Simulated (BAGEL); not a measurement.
# HF/6-31G(d) (density fitting with qzvpp-jkfit, spherical functions) run of C2F2 (SMILES FC#CF)

Aim: the electronic atomisation energy of C2F2 at HF/6-31G* (density fitting with qzvpp-jkfit, spherical functions), from 3 runs. 

Program for the calculation: BAGEL 1.2.2.

8 further runs of the same task are left out: 8 set aside as unsound or not needed.

### Step 1. The structure to begin with

C2F2 has 4 atoms, charge 0, and is taken as a singlet. SMILES: `FC#CF`. The coordinates come from a PBE0-D4/def2-TZVP relaxation.

Bond lengths: F1–C2 1.277 Å, C2–C3 1.184 Å, C3–F4 1.277 Å. Angles: F1–C2–C3 180.0°, C2–C3–F4 180.0°.

### Step 2. The energy at HF/6-31G(d) (density fitting with qzvpp-jkfit, spherical functions)

Input file hf.json:

```json
{ "bagel": [

{
  "title": "molecule",
  "basis": "6-31gs.json",
  "df_basis": "qzvpp-jkfit",
  "angstrom": "true",
  "geometry": [
    { "atom": "F", "xyz": [   -0.136400,    0.128000,    1.852800 ] },
    { "atom": "C", "xyz": [   -0.033700,    0.030200,    0.583200 ] },
    { "atom": "C", "xyz": [    0.061400,   -0.060400,   -0.593400 ] },
    { "atom": "F", "xyz": [    0.164100,   -0.158200,   -1.863000 ] }
  ]
},
{
  "title": "hf"
},
{
  "title": "print",
  "file": "orbitals.molden",
  "orbitals": "true"
}

]}
```

The basis set 6-31G* is read from a file made from the Basis Set Exchange's data (not shown).

The run is started by

```console
$ BAGEL_NUM_THREADS=1 BAGEL hf.json > hf.out
```

What it wrote:

```text
* using 1 threads per process

  ===============================================================
  ===============================================================

  *** Geometry ***

  { "atom" : "F", "xyz" : [     -0.257759,      0.241885,      3.501285 ] },
  { "atom" : "C", "xyz" : [     -0.063684,      0.057070,      1.102088 ] },
  { "atom" : "C", "xyz" : [      0.116029,     -0.114139,     -1.121363 ] },
  { "atom" : "F", "xyz" : [      0.310104,     -0.298955,     -3.520560 ] },

  Number of auxiliary basis functions:      304

  Since a DF basis is specified, we compute 2- and 3-index integrals:
    o Being stored without compression. Storage requirement is 0.008 GB

  Number of basis functions:       56
  Number of electrons      :       30

    * METHOD: MOLECULE                             0.08

  *** RHF ***

  === Nuclear Repulsion ===
    95.5109969519

      * DIIS with orbital gradients will be used.

  === RHF iteration (6-31gs.json) ===
      0       -274.37408281          0.01968449           0.01
      1       -274.43203204          0.01129830           0.01
      2       -274.45521006          0.00172037           0.01
      3       -274.45589129          0.00021350           0.02
      4       -274.45590820          0.00005281           0.02
      5       -274.45590917          0.00001264           0.02
      6       -274.45590923          0.00000260           0.02
      7       -274.45590923          0.00000071           0.01
      8       -274.45590923          0.00000011           0.02
      9       -274.45590923          0.00000003           0.01
     10       -274.45590923          0.00000001           0.01
    * SCF iteration converged.

    * Permanent dipole moment:
           (   -0.000000,     0.000000,     0.000000) a.u.

    * METHOD: HF                                   0.22

    * METHOD: PRINT                                0.01

  ===============================================================
```

Run time: 0.5 s. Hardware: 1 thread of AMD EPYC 7B13 (Zen 3), shared host.

### Step 3. The C atom, same level

Input file input.json:

```json
{ "bagel" : [

{
  "title" : "molecule",
  "basis" : "6-31gs.json",
  "df_basis" : "qzvpp-jkfit",
  "angstrom" : true,
  "geometry" : [
    { "atom" : "C", "xyz" : [    0.000000,    0.000000,    0.000000 ] }
  ]
},
{ "title" : "uhf", "nopen" : 2 },
{ "title" : "print", "file" : "orbitals.molden", "orbitals" : true }

]}
```

The basis set 6-31G* is read from a file made from the Basis Set Exchange's data (not shown).

Run the same way, it converges to -37.68057 Eh (log not shown).

### Step 4. The F atom at the same level

Input file calc.json:

```json
{ "bagel": [

{
  "title": "molecule",
  "basis": "6-31gs.json",
  "df_basis": "qzvpp-jkfit",
  "angstrom": true,
  "geometry": [
    { "atom": "F", "xyz": [    0.000000,    0.000000,    0.000000 ] }
  ]
},
{ "title": "uhf", "nopen": 1 },
{ "title": "print", "file": "orbitals.molden", "orbitals": true }

]}
```

The basis set 6-31G* is read from a file made from the Basis Set Exchange's data (not shown).

Run the same way, it converges to -99.36340 Eh (log not shown).

### Step 5. What came out

Level: HF/6-31G* (density fitting with qzvpp-jkfit, spherical functions).

| quantity | value |
| --- | --- |
| molecule: total energy | -274.45591 Eh |
| molecule: dipole moment | 0.00 D |
| molecule: HOMO energy | -11.35 eV |
| molecule: LUMO energy | 6.66 eV |
| molecule: HOMO–LUMO gap | 18.01 eV |
| C atom: total energy | -37.68057 Eh |
| C atom: dipole moment | 0.00 D |
| C atom: ⟨S²⟩ | 2.005 |
| F atom: total energy | -99.36340 Eh |
| F atom: dipole moment | 0.00 D |
| F atom: ⟨S²⟩ | 0.753 |
| electronic atomisation energy | 10.013 eV |

Taking the molecule apart into free atoms costs 10.01 eV (231 kcal/mol), before zero-point energy and without spin-orbit coupling. Hartree–Fock lacks the correlation of the bonding pairs, which as a rule makes this value much too low; in minimal bases other errors can mask that.
